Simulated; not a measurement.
This script for the DFT code, driven from Python starts 8 runs on H3SSn, SMILES [SH][SnH2]. What input does the engine get in each?

`h3ssn_scan.py`
```python
import dft as az
import numpy as np

GEOMETRY = """
S     1.03780   -0.85530    1.12800
Sn   -0.05110    0.39950   -0.69840
H     0.32050   -2.00810    0.73150
H    -1.71440    0.31890   -0.54380
H     0.45700    2.07140   -0.65870
"""

molecule = az.Crystal.molecule()
for line in GEOMETRY.strip().splitlines():
    symbol, *xyz = line.split()
    molecule = molecule.atom(symbol, [float(v) for v in xyz])

symbols = [site.symbol for site in molecule.cartesian_sites]
start = np.array([site.position_ang for site in molecule.cartesian_sites])
axis = (start[3] - start[1]) / np.linalg.norm(start[3] - start[1])
moving = [3]
lengths, energies = [1.472, 1.539, 1.606, 1.672, 1.739, 1.806, 1.873, 1.973], []
for length in lengths:
    xyz = start.copy()
    xyz[moving] += (length - np.linalg.norm(start[3] - start[1])) * axis
    point = az.Crystal.molecule()
    for symbol, place in zip(symbols, xyz):
        point = point.atom(symbol, place.tolist())
    model = (
        point.calculation()
        .basis(gaussian="def2-TZVP")
        .correlation("mp2")
        .spin("collinear", total=1)
    )
    r = model.run(threads=1).report
    energies.append(r["free_energy_ev"])
    print(f"r = {length:6.3f} A  E = {energies[-1]:.5f} eV  <S^2> = {abs(r['mean_field']['state']['spin_squared']):.3f}")

fit = np.polynomial.Polynomial.fit(lengths, np.array(energies) - min(energies), 4).convert()
roots = [r.real for r in fit.deriv().roots() if abs(r.imag) < 1e-9 and fit.deriv(2)(r.real) > 0]
r_e = min(roots, key=lambda r: abs(r - lengths[int(np.argmin(energies))]))
print(f"minimum of the fit at {r_e:.4f} A, force constant {fit.deriv(2)(r_e):.2f} eV/A^2")
```

Run 1:
```yaml
crystal:
  periodic: [false, false, false]
  atoms:
    - { symbol: S, position_ang: [1.0378, -0.8553, 1.128] }
    - { symbol: Sn, position_ang: [-0.0511, 0.3995, -0.6984] }
    - { symbol: H, position_ang: [0.3205, -2.0081, 0.7315] }
    - { symbol: H, position_ang: [-1.5150792709114116, 0.32855866095385095, -0.562326414186915] }
    - { symbol: H, position_ang: [0.457, 2.0714, -0.6587] }
basis:
  gaussian:
    orbitals: def2-TZVP
magnetization:
  spin_polarized: true
  initial_magnetization: 1.0
correlation:
  method: mp2
```

Run 2, against run 1:
```diff
-    - { symbol: H, position_ang: [-1.5150792709114116, 0.32855866095385095, -0.562326414186915] }
+    - { symbol: H, position_ang: [-1.5817141969651238, 0.3253296733749841, -0.5561328474413466] }
```

Run 3, against run 1:
```diff
-    - { symbol: H, position_ang: [-1.5150792709114116, 0.32855866095385095, -0.562326414186915] }
+    - { symbol: H, position_ang: [-1.6483491230188363, 0.3221006857961172, -0.5499392806957781] }
```

Run 4, against run 1:
```diff
-    - { symbol: H, position_ang: [-1.5150792709114116, 0.32855866095385095, -0.562326414186915] }
+    - { symbol: H, position_ang: [-1.7139894979374184, 0.3189198920617111, -0.5438381552449197] }
```

Run 5, against run 1:
```diff
-    - { symbol: H, position_ang: [-1.5150792709114116, 0.32855866095385095, -0.562326414186915] }
+    - { symbol: H, position_ang: [-1.780624423991131, 0.31569090448284426, -0.5376445884993514] }
```

Run 6, against run 1:
```diff
-    - { symbol: H, position_ang: [-1.5150792709114116, 0.32855866095385095, -0.562326414186915] }
+    - { symbol: H, position_ang: [-1.8472593500448433, 0.3124619169039774, -0.5314510217537829] }
```

Run 7, against run 1:
```diff
-    - { symbol: H, position_ang: [-1.5150792709114116, 0.32855866095385095, -0.562326414186915] }
+    - { symbol: H, position_ang: [-1.9138942760985556, 0.3092329293251106, -0.5252574550082145] }
```

Run 8, against run 1:
```diff
-    - { symbol: H, position_ang: [-1.5150792709114116, 0.32855866095385095, -0.562326414186915] }
+    - { symbol: H, position_ang: [-2.0133493896115593, 0.30441354487904065, -0.5160133255372169] }
```

Running `python h3ssn_scan.py` prints:
```text
r =  1.472 A  E = -16682.94608 eV  <S^2> = 0.756
r =  1.539 A  E = -16683.23253 eV  <S^2> = 0.757
r =  1.606 A  E = -16683.39558 eV  <S^2> = 0.757
r =  1.672 A  E = -16683.46362 eV  <S^2> = 0.757
r =  1.739 A  E = -16683.46113 eV  <S^2> = 0.758
r =  1.806 A  E = -16683.40437 eV  <S^2> = 0.759
r =  1.873 A  E = -16683.30745 eV  <S^2> = 0.760
r =  1.973 A  E = -16683.11136 eV  <S^2> = 0.766
minimum of the fit at 1.7016 A, force constant 14.14 eV/A^2
```

Reading the output:
- Total energies depend on the basis set; only differences at equal settings carry meaning.
- The rest of the molecule is held rigid at a force-field or estimated start geometry, and the basis set is modest; single-reference methods fail as a bond breaks.
- def2 sets replace the cores of elements past krypton by effective core potentials.
- The species is open-shell (spin multiplicity 2).
- S² is that of the Hartree-Fock reference.
- Spin-orbit coupling of the heavy open-shell atom is left out.
- It ran for 18 s on 1 thread of Intel(R) Xeon(R) Processor @ 2.30GHz, on a shared host, peak memory 0.32 GiB.
